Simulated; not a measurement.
# InGa5As6: properties of a relaxed candidate

This session takes a relaxed cell of InGa5As6 and sets out to see whether it has a gap, which orbitals make up the states near it and how charge is shared, tighten the relaxation and compute its phonons.

Method: DFT PBE, scalar-relativistic, plane waves, PAW.

1 further run of the same task is left out (set aside as unsound or not needed). Runs told in other sessions of the task aren't counted.

### 1 The system as given

Symmetry: P-4m2, No. 115, tetragonal system. Conventional cell: a = 4.110 Å, b = 4.110 Å, c = 17.512 Å, α = 90.00°, β = 90.00°, γ = 90.00°. In (site symmetry -4m2) has 4 As at 2.64 Å in its first shell of neighbours. Ga (site symmetry -4m2) has 4 As at 2.50 Å in its first shell of neighbours. Ga (site symmetry 2mm) has 4 As at 2.50 Å in its first shell of neighbours. Around Ga (site symmetry 2mm) lie 4 As at 2.49 to 2.50 Å. Around As (site symmetry 2mm) lie 4 Ga at 2.50 Å. Around As (site symmetry 2mm) lie 2 Ga at 2.49 Å and 2 In at 2.64 Å.

As a file:

```cif
data_structure
_symmetry_space_group_name_H-M 'P 1'
_symmetry_Int_Tables_number 1
_cell_length_a 4.1098
_cell_length_b 4.1098
_cell_length_c 17.5117
_cell_angle_alpha 90.000
_cell_angle_beta 90.000
_cell_angle_gamma 90.000
_cell_volume 295.78
loop_
_atom_site_label
_atom_site_type_symbol
_atom_site_fract_x
_atom_site_fract_y
_atom_site_fract_z
_atom_site_occupancy
In1 In 0.50000 0.50000 0.50000 1
Ga1 Ga 0.00000 0.00000 0.00000 1
Ga2 Ga 0.50000 0.50000 0.16245 1
Ga3 Ga 0.00000 0.00000 0.32499 1
Ga4 Ga 0.00000 0.00000 0.67501 1
Ga5 Ga 0.50000 0.50000 0.83755 1
As1 As 0.50000 0.00000 0.24366 1
As2 As 0.00000 0.50000 0.40556 1
As3 As 0.50000 0.00000 0.59444 1
As4 As 0.00000 0.50000 0.75634 1
As5 As 0.50000 0.00000 0.91879 1
As6 As 0.00000 0.50000 0.08121 1
```

It is the end of an earlier relaxation with the same method, from a generated guess; it needn't be the stable form of this composition. At a tolerance of 0.05 Å it has space group P-4m2 (No. 115); it has 24.65 Å³/atom, an uncorrected energy of -0.32 eV/atom over the elements.

### 2 Static run: bands, density of states and charges

The input, input.yaml:

```yaml
crystal:
  lattice:
    - [4.1097933, 0.0, 0.0]
    - [0.0, 4.1097933, 0.0]
    - [0.0, 0.0, 17.5117382]
  atoms:
    - { symbol: In, position: [0.5, 0.5, 0.5] }
    - { symbol: Ga, position: [0.0, 0.0, 0.0] }
    - { symbol: Ga, position: [0.5, 0.5, 0.162448] }
    - { symbol: Ga, position: [0.0, 0.0, 0.324987] }
    - { symbol: Ga, position: [0.0, 0.0, 0.675013] }
    - { symbol: Ga, position: [0.5, 0.5, 0.837552] }
    - { symbol: As, position: [0.5, 0.0, 0.243662] }
    - { symbol: As, position: [0.0, 0.5, 0.40556] }
    - { symbol: As, position: [0.5, 0.0, 0.59444] }
    - { symbol: As, position: [0.0, 0.5, 0.756338] }
    - { symbol: As, position: [0.5, 0.0, 0.918787] }
    - { symbol: As, position: [0.0, 0.5, 0.081213] }
basis:
  ecutwfc: 420
kpoints:
  mp_grid: { grid: [10, 10, 2] }
  band_path:
    path:
      - [[0.0, 0.0, 0.0], [0.0, 0.5, 0.0], [0.5, 0.5, 0.0], [0.0, 0.0, 0.0], [0.0, 0.0, 0.5], [0.0, 0.5, 0.5], [0.5, 0.5, 0.5], [0.0, 0.0, 0.5]]
      - [[0.0, 0.5, 0.0], [0.0, 0.5, 0.5]]
      - [[0.5, 0.5, 0.0], [0.5, 0.5, 0.5]]
    npoints: 10
hamiltonian:
  xc: pbe
scf:
  occupations: { method: gaussian, width: 0.1 }
  n_extra_bands: 30
output:
  forces: true
  stress: true
  eigenvalues: true
  populations: true
  dos: { projected: true, de: 0.02, nscf_kmesh: { grid: [12, 12, 3] } }
  bader: false
  write_density: true
  write_potential: true
  elf: true
  volumetric_format: npy
```

Launch:

```console
$ dft run input.yaml --threads 4 --pin off --max-ram 8192MiB --backend cpu --events-out ev --progress --plain --runs-dir out
```

The program printed:

```text
Warning: RAYON_NUM_THREADS=4 ignored (pool sized by the plan → 4); use --threads N
scf.n_extra_bands = 30 over 84 filled bands (N_el = 168.0): the run solves 114 bands
Engine: dft, aarch64-unknown-linux-gnu
Pseudopotentials: kind: paw
Pseudopotential: In, paw, valence charge 13, recommended cutoff 420 eV (normal), In.paw
Pseudopotential: Ga, paw, valence charge 13, recommended cutoff 420 eV (normal), Ga.paw
Pseudopotential: As, paw, valence charge 15, recommended cutoff 420 eV (normal), As.paw
Functional definition: PBE
  parameter kappa = 0.804
  parameter beta = 0.06672455060314922
  exchange = pbe_x(kappa = kappa, mu = beta*pi^2/3)
  correlation = pbe_c(beta = beta)
Crystal: 12 atoms, lattice volume = 295.780 Å³
Basis set: ecut = 420 eV, 5779 PW (Γ), exchange–correlation on 60×60×240 points (8 copies of the dense FFT grid, shifted against one another)
Bands: 114, of which v1, the nominal top of the filled ones, is band 84 counted from 1 (83 counted from 0)
Symmetry: 8 space group operations
Space group: P-4m2 (ITA 115), of the structure as read, at distance tolerance 6.7e-5 Å
k-points: 42 of 200
Non-local potential: In, projectors of the file, l = 0: 2, l = 1: 2, l = 2: 2, l = 3: 2
Non-local potential: Ga, projectors of the file, l = 0: 2, l = 1: 2, l = 2: 3, l = 3: 1
Non-local potential: As, projectors of the file, l = 0: 2, l = 1: 2, l = 2: 3, l = 3: 1
PAW form: soft (Blöchl's): semilocal exchange-correlation on the pseudo side does not see the compensation charge
PAW one-centre angular grid: In, 590 points (default); XC on 64 Gauss nodes
PAW one-centre angular grid: Ga, 590 points (default); XC on 64 Gauss nodes
PAW one-centre angular grid: As, 590 points (default); XC on 64 Gauss nodes
Initial density: superposition of atomic densities (neutral atoms: chi_scale 0, normalization atom), corrected by the library's trained network
Initial wavefunctions: pseudopotential atomic-orbital guess
Functional: x = pbe(κ = 0.804, μ = 0.2195149727645171), c = pbe(β = 0.06672455060314922)
SCF iter   1: F=—  HF=-53653.650882 eV  |F-HF|=—  |Δ(HF+E_count)|=         —  Δρ=1.95e-3  dr2=2.43e-2  ethr=1.77e-3  ⟨swp⟩=5.2  Hψ=17203  notcnv=0  defer=212
preconditioner: auto → LDOS  [insulator: Δε(μ)=0.706 eV  Ē_g=15.926 eV  σ=0.100 eV  W_gap=0.78  n_scr=84 (ndim 8)  ℏωp=22.4 eV  f_vac=0.104  D(μ)=0.23/eV (n_scr^D=2)  ε∞_Penn≈3.0  β→1.0]
SCF iter   2: F=—  HF=-53653.656432 eV  |F-HF|=—  |Δ(HF+E_count)|=   5.55e-3  Δρ=2.37e-3  dr2=6.83e-2  ethr=1.45e-5  ⟨swp⟩=2.0  Hψ=7908  notcnv=0  defer=838
SCF iter   3: F=—  HF=-53653.644354 eV  |F-HF|=—  |Δ(HF+E_count)|=   1.21e-2  Δρ=6.94e-4  dr2=3.12e-2  ethr=1.45e-5  ⟨swp⟩=2.0  Hψ=6320  notcnv=0  defer=838
SCF iter   4: F=—  HF=-53653.640998 eV  |F-HF|=—  |Δ(HF+E_count)|=   3.36e-3  Δρ=2.41e-4  dr2=3.28e-4  ethr=1.45e-5  ⟨swp⟩=1.5  Hψ=4859  notcnv=0  defer=634
SCF iter   5: F=—  HF=-53653.640804 eV  |F-HF|=—  |Δ(HF+E_count)|=   1.94e-4  Δρ=7.98e-5  dr2=2.63e-5  ethr=1.95e-7  ⟨swp⟩=2.0  Hψ=6561  notcnv=0  defer=595
SCF iter   6: F=—  HF=-53653.640881 eV  |F-HF|=—  |Δ(HF+E_count)|=   7.71e-5  Δρ=3.69e-5  dr2=2.15e-5  ethr=1.56e-8  ⟨swp⟩=2.0  Hψ=6956  notcnv=0  defer=365
SCF iter   7: F=—  HF=-53653.640878 eV  |F-HF|=—  |Δ(HF+E_count)|=   2.65e-6  Δρ=1.20e-5  dr2=5.01e-7  ethr=1.28e-8  ⟨swp⟩=2.0  Hψ=4430  notcnv=0  defer=365
SCF iter   8: F=-53653.640878 eV  HF=-53653.640878 eV  |F-HF|=3.01e-8  |Δ(HF+E_count)|=   4.44e-8  Δρ=4.07e-6  dr2=9.19e-8  ethr=5.95e-11  ⟨swp⟩=14.2  Hψ=36012  notcnv=0
SCF 1 converged in 8 iterations: F = -53653.640878 eV  dr2 = 9.19e-8
  Residual-converged pass: ⟨swp⟩=1.1  Hψ=4962  notcnv=0  max |occ|·‖R‖ = 7.0e-9 eV (tolerance 1.0e-8 eV)  dr2=9.19e-8  dr2_onsite=3.89e-8  max |Δocc| = 7.6e-12
NSCF: frozen V_eff on 93 k-points
NSCF: frozen V_eff on 56 k-points
SCF converged after 8 iterations
Free energy (F): -53653.640878 eV
Harris-Foulkes:  -53653.640878 eV  (|F-HF|=3.01e-8)
Internal energy: -53653.639708 eV  (E = F + TS)
E sigma→0 (E₀):  -53653.640293 eV
Entropy (-TS):   -0.001170 eV (-0.098 meV/atom)
Fermi energy:    7.545019 eV
--- Per-component energies (eV) ---
  E_band       = -1969.523079
  E_kinetic    = 1436.089718
  E_local      = -23523.111915  (includes V_loc(G=0)·N_el)
  E_nonlocal   = -1532.226434
  E_hartree    = 11741.047589
  E_xc         = -1032.897018
  E_vxc        = -860.652104  (∫ρ·V_xc dr)
  E_paw        = -25112.811422  (= ΣΔE_a)
  E_vpaw       = -971.724536  (= ΣTr[D̂ρ^β])
  E_aug_tail   = -0.000507  (compensation charges beyond the density's cutoff)
  E_ewald      = -15629.729718
  E_smearing   = -0.001170  (= −TS)
  E_closure    = 0.000000  (closes the sum)
  Σ components = -53653.640878   (vs F -53653.640878, Δ=0.00e0)
--- Forces (eV/Å), atoms counted from 1 ---
  atom   1  In     0.00000000     0.00000000     0.00000000
  atom   2  Ga     0.00000000     0.00000000     0.00000000
  atom   3  Ga    -0.00000000     0.00000000    -0.00195494
  atom   4  Ga     0.00000000     0.00000000     0.00894437
  atom   5  Ga     0.00000000     0.00000000    -0.00894437
  atom   6  Ga    -0.00000000     0.00000000     0.00195494
  atom   7  As     0.00000000     0.00000000    -0.00074785
  atom   8  As     0.00000000     0.00000000     0.00875977
  atom   9  As     0.00000000     0.00000000    -0.00875977
  atom  10  As     0.00000000     0.00000000     0.00074785
  atom  11  As     0.00000000     0.00000000     0.00047255
  atom  12  As    -0.00000000     0.00000000    -0.00047255
  max |Σ_I F_I| component: 6.31e-28 eV/Å
--- Stress (GPa, compression-positive) ---
        0.001281       0.000000       0.000000
        0.000000       0.001281       0.000000
       -0.000000       0.000000       0.006167
  P = ⅓ Tr σ = 0.0029 GPa (0.029 kbar)
--- Band table (eV; the first three rows and the last of 42) ---
  k-point 0: bands = ["-27.6413", "-27.6413", "-27.6408", "-27.6405", "-27.6388", "-27.6388", "-27.6384", "-27.6384", "-27.6379", "-27.6379", "-27.6374", "-27.6374", "-27.6329", "-27.6328", "-27.6323", "-27.6319", "-27.6311", "-27.6311", "-27.6308", "-27.6306", "-27.5471", "-27.5471", "-27.5427", "-27.5427", "-27.5374", "-27.5374", "-27.5301", "-27.5299", "-27.5273", "-27.5272", "-7.3346", "-7.3249", "-7.3058", "-7.2759", "-7.2517", "-7.2514", "-7.2514", "-7.2467", "-7.2467", "-7.2359", "-7.2359", "-7.2214", "-7.2214", "-7.2106", "-7.2104", "-7.2104", "-7.2099", "-7.1986", "-7.1901", "-7.1894", "-7.1893", "-7.1843", "-7.1761", "-7.1715", "-7.1682", "-6.9544", "-6.8078", "-6.8078", "-6.7468", "-6.7411", "-4.8043", "-4.4629", "-4.2967", "-3.4141", "-3.3200", "-2.5796", "1.0323", "2.2772", "2.3225", "4.6918", "4.7151", "4.9564", "4.9564", "5.3157", "5.3157", "5.5500", "5.5500", "6.4639", "6.4639", "6.6827", "6.6827", "7.4069", "7.4273", "7.4902", "7.4902", "8.9339", "8.9723", "9.1546", "9.2432", "9.6622", "9.8510", "10.1068", "10.2413", "10.3941", "10.4346", "11.2182", "11.2182", "11.2559", "12.5453", "12.5453", "12.6714", "12.6714", "14.4528", "14.8577", "14.9352", "15.0658", "15.0658", "15.1923", "15.1923", "15.4872", "15.7538", "16.7850", "16.8457", "17.0347"]
  k-point 1: bands = ["-27.6413", "-27.6413", "-27.6408", "-27.6405", "-27.6388", "-27.6388", "-27.6384", "-27.6384", "-27.6379", "-27.6379", "-27.6374", "-27.6374", "-27.6329", "-27.6328", "-27.6323", "-27.6319", "-27.6311", "-27.6311", "-27.6308", "-27.6306", "-27.5471", "-27.5471", "-27.5427", "-27.5427", "-27.5374", "-27.5374", "-27.5301", "-27.5299", "-27.5273", "-27.5272", "-7.3338", "-7.3265", "-7.3043", "-7.2770", "-7.2513", "-7.2512", "-7.2512", "-7.2470", "-7.2470", "-7.2356", "-7.2356", "-7.2216", "-7.2216", "-7.2104", "-7.2104", "-7.2103", "-7.2102", "-7.1986", "-7.1901", "-7.1894", "-7.1894", "-7.1843", "-7.1761", "-7.1715", "-7.1682", "-6.9544", "-6.8078", "-6.8078", "-6.7468", "-6.7411", "-4.7625", "-4.6165", "-3.9952", "-3.8513", "-2.8466", "-2.8145", "1.3672", "1.4430", "3.4259", "3.4545", "4.9937", "4.9937", "5.1773", "5.1773", "5.8243", "5.8243", "6.0289", "6.0516", "6.0664", "6.0664", "7.0961", "7.0961", "7.2893", "7.2893", "8.6959", "8.7641", "8.9385", "8.9524", "9.3357", "9.3512", "9.6327", "9.8309", "10.4410", "10.5479", "10.8722", "11.0105", "11.5854", "11.5854", "11.6789", "11.6789", "13.7576", "13.7576", "13.8940", "13.8940", "14.2373", "14.7808", "15.4348", "15.4507", "16.0550", "16.2276", "16.3030", "16.3030", "16.4435", "16.4435"]
  k-point 2: bands = ["-27.6412", "-27.6412", "-27.6407", "-27.6404", "-27.6388", "-27.6388", "-27.6384", "-27.6384", "-27.6380", "-27.6379", "-27.6375", "-27.6374", "-27.6329", "-27.6329", "-27.6323", "-27.6320", "-27.6311", "-27.6311", "-27.6308", "-27.6306", "-27.5471", "-27.5471", "-27.5427", "-27.5426", "-27.5375", "-27.5374", "-27.5301", "-27.5299", "-27.5273", "-27.5272", "-7.3328", "-7.3238", "-7.3053", "-7.2769", "-7.2580", "-7.2533", "-7.2508", "-7.2462", "-7.2446", "-7.2365", "-7.2358", "-7.2230", "-7.2221", "-7.2129", "-7.2114", "-7.2089", "-7.2087", "-7.1972", "-7.1900", "-7.1896", "-7.1893", "-7.1839", "-7.1763", "-7.1719", "-7.1689", "-6.9495", "-6.8160", "-6.8075", "-6.7451", "-6.7429", "-4.7336", "-4.3978", "-4.2320", "-3.3709", "-3.2811", "-2.5729", "1.0588", "2.1843", "2.2393", "4.3106", "4.3400", "4.6661", "5.0195", "5.1080", "5.3261", "5.3700", "5.6026", "6.2006", "6.4809", "6.5066", "6.6828", "6.7000", "7.2095", "7.4570", "8.4663", "9.0854", "9.3090", "9.4387", "9.5802", "9.7000", "9.8814", "10.2700", "10.4374", "10.6895", "10.8091", "11.2117", "11.2882", "11.5804", "12.4822", "12.5361", "12.6083", "12.7093", "14.0851", "14.1897", "14.7637", "14.8887", "14.9013", "15.2010", "15.3142", "16.2397", "16.4320", "16.5499", "16.6252", "16.7255"]
  k-point 41: bands = ["-27.6397", "-27.6397", "-27.6393", "-27.6392", "-27.6391", "-27.6391", "-27.6390", "-27.6387", "-27.6384", "-27.6379", "-27.6375", "-27.6375", "-27.6332", "-27.6332", "-27.6326", "-27.6326", "-27.6305", "-27.6305", "-27.6302", "-27.6302", "-27.5476", "-27.5472", "-27.5417", "-27.5417", "-27.5378", "-27.5374", "-27.5289", "-27.5289", "-27.5276", "-27.5276", "-7.3375", "-7.3375", "-7.3299", "-7.3299", "-7.3046", "-7.3046", "-7.2231", "-7.2230", "-7.2202", "-7.2202", "-7.2100", "-7.2100", "-7.2098", "-7.2097", "-7.2067", "-7.2042", "-7.2012", "-7.2000", "-7.1983", "-7.1911", "-7.1899", "-7.1835", "-7.1779", "-7.1739", "-7.1732", "-6.9007", "-6.9007", "-6.7853", "-6.7691", "-6.7155", "-2.6380", "-2.6380", "-2.6144", "-2.6144", "-2.4082", "-2.4082", "0.8949", "0.9062", "0.9293", "0.9913", "1.0211", "2.0138", "4.2390", "4.2579", "4.4247", "4.4247", "4.7002", "4.7898", "4.8177", "4.8177", "4.8368", "4.8795", "4.8795", "4.9025", "9.4553", "9.4553", "9.5331", "9.5331", "9.5476", "9.6356", "9.6890", "9.7850", "11.7334", "11.7600", "12.0713", "12.0713", "12.5675", "12.5675", "13.4157", "13.4802", "15.9390", "15.9390", "16.0748", "16.1618", "16.1618", "16.1789", "16.1791", "16.2726", "17.5150", "17.7071", "17.7437", "17.7632", "17.7710", "18.3772"]
--- Löwdin populations: 12 sites ---
  site symbol       q [e]
     0     In     12.7240
     1     Ga     12.9434
     2     Ga     12.9440
     3     Ga     12.9356
     4     Ga     12.9356
     5     Ga     12.9440
     6     As     15.0157
     7     As     15.1363
     8     As     15.1363
     9     As     15.0157
    10     As     15.0165
    11     As     15.0165
  spilling = 0.001407 (of n_electrons = 168.000000)
```

Wall time 2.9 min (4 threads of Arm Neoverse V2, shared host); peak memory 2.5 GiB.

Site by site:

| atom | Löwdin electrons |
| --- | --- |
| In1 | 12.72 |
| Ga2 | 12.94 |
| Ga3 | 12.94 |
| Ga4 | 12.94 |
| Ga5 | 12.94 |
| Ga6 | 12.94 |
| As7 | 15.02 |
| As8 | 15.14 |
| As9 | 15.14 |
| As10 | 15.02 |
| As11 | 15.02 |
| As12 | 15.02 |

The Löwdin counts miss 0.24 of the 168 electrons, which the atomic orbitals do not span, so they are no charges.

From bands.tsv, the levels nearest the Fermi level at the path's corners, in eV from the Fermi level:

```
point  band 81  band 82  band 83  band 84  band 85  band 86  band 87  band 88
    Γ    -0.86    -0.14    -0.12    -0.06    -0.06     1.39     1.43     1.61
    X    -1.26    -1.26    -1.24    -0.62     1.25     1.27     1.32     1.49
    M    -2.58    -2.53    -2.53    -2.46     1.48     1.48     1.58     1.71
    Γ    -0.86    -0.14    -0.12    -0.06    -0.06     1.39     1.43     1.61
    Z    -0.45    -0.45    -0.26    -0.26     1.15     1.22     1.39     1.41
    R    -1.23    -1.14    -1.13    -0.62     0.67     0.79     2.00     2.10
    A    -2.71    -2.67    -2.67    -2.64     1.91     1.91     1.99     1.99
    Z    -0.45    -0.45    -0.26    -0.26     1.15     1.22     1.39     1.41
    X    -1.26    -1.26    -1.24    -0.62     1.25     1.27     1.32     1.49
    R    -1.23    -1.14    -1.13    -0.62     0.67     0.79     2.00     2.10
    M    -2.58    -2.53    -2.53    -2.46     1.48     1.48     1.58     1.71
    A    -2.71    -2.67    -2.67    -2.64     1.91     1.91     1.99     1.99
```

Counts of states by energy window (eV from the Fermi level), total and by projection:

| from | to | total | In 5p | Ga 4s | Ga 4p | As 4s | As 4p |
| --- | --- | --- | --- | --- | --- | --- | --- |
| -8 | -7 | 0.00 | 0.00 | 0.00 | 0.00 | 0.00 | 0.00 |
| -7 | -6 | 5.19 | 0.04 | 2.38 | 0.27 | 0.19 | 2.17 |
| -6 | -5 | 4.03 | 0.05 | 1.14 | 0.27 | 0.34 | 1.73 |
| -5 | -4 | 1.62 | 0.02 | 0.38 | 0.11 | 0.23 | 0.70 |
| -4 | -3 | 5.18 | 0.20 | 0.26 | 1.50 | 0.17 | 2.94 |
| -3 | -2 | 9.13 | 0.43 | 0.25 | 2.49 | 0.15 | 5.66 |
| -2 | -1 | 8.34 | 0.38 | 0.11 | 1.90 | 0.07 | 5.75 |
| -1 | 0 | 2.51 | 0.15 | 0.02 | 0.34 | 0.01 | 1.94 |
| 0 | 1 | 0.11 | 0.01 | 0.03 | 0.02 | 0.02 | 0.03 |
| 1 | 2 | 3.96 | 0.21 | 0.85 | 0.97 | 0.54 | 1.02 |
| 2 | 3 | 8.21 | 0.41 | 1.43 | 2.05 | 0.80 | 2.45 |
| 3 | 4 | 5.40 | 0.44 | 0.52 | 2.03 | 0.39 | 1.33 |
| 4 | 5 | 9.00 | 0.92 | 0.34 | 3.94 | 0.27 | 2.11 |
| 5 | 6 | 8.89 | 0.69 | 0.26 | 3.49 | 0.21 | 2.10 |

Below -8 eV lie 132 or so more states.

Density in a lattice plane of the grid's cell (edges 4.11 and 17.51 Å, at 0.500 of the third edge), which holds In and Ga and As.

Ten even steps from ' ' (0.01 e/Å³) to '@' (28.94 e/Å³):
```
            
            
      %%    
            
@@          
            
            
            
            
      ==    
            
@@          
            
            
            
            
      %%    
++          
..          
            
```
Columns run along the first of these edges and rows up along the second, over one cell in 6 and 20 even steps from the bottom left corner. Atoms in the plane (fractional): In at (0.50, 0.50), Ga at (0.50, 0.16), Ga at (0.50, 0.84), As at (0.00, 0.41), As at (0.00, 0.76), As at (0.00, 0.08).

ELF in the same plane.

Ten even steps from '0' (0.00) to '9' (0.75):
```
000000
003330
443034
894249
277277
872027
200000
001210
023332
432023
893339
277277
872027
200000
001210
023232
883038
288388
585058
640004
```
Columns run along the first of these edges and rows up along the second, over one cell in 6 and 20 even steps from the bottom left corner. Atoms in the plane (fractional): In at (0.50, 0.50), Ga at (0.50, 0.16), Ga at (0.50, 0.84), As at (0.00, 0.41), As at (0.00, 0.76), As at (0.00, 0.08).

Both are smooth fields of the valence electrons: close to the nuclei they are not physical.

Maxima of ELF outside the ion cores: 0.78 on the As–Ga line, 1.1 Å from As; 0.75 on the As–In line, 1.1 Å from As.

[end of part 1 of 4]
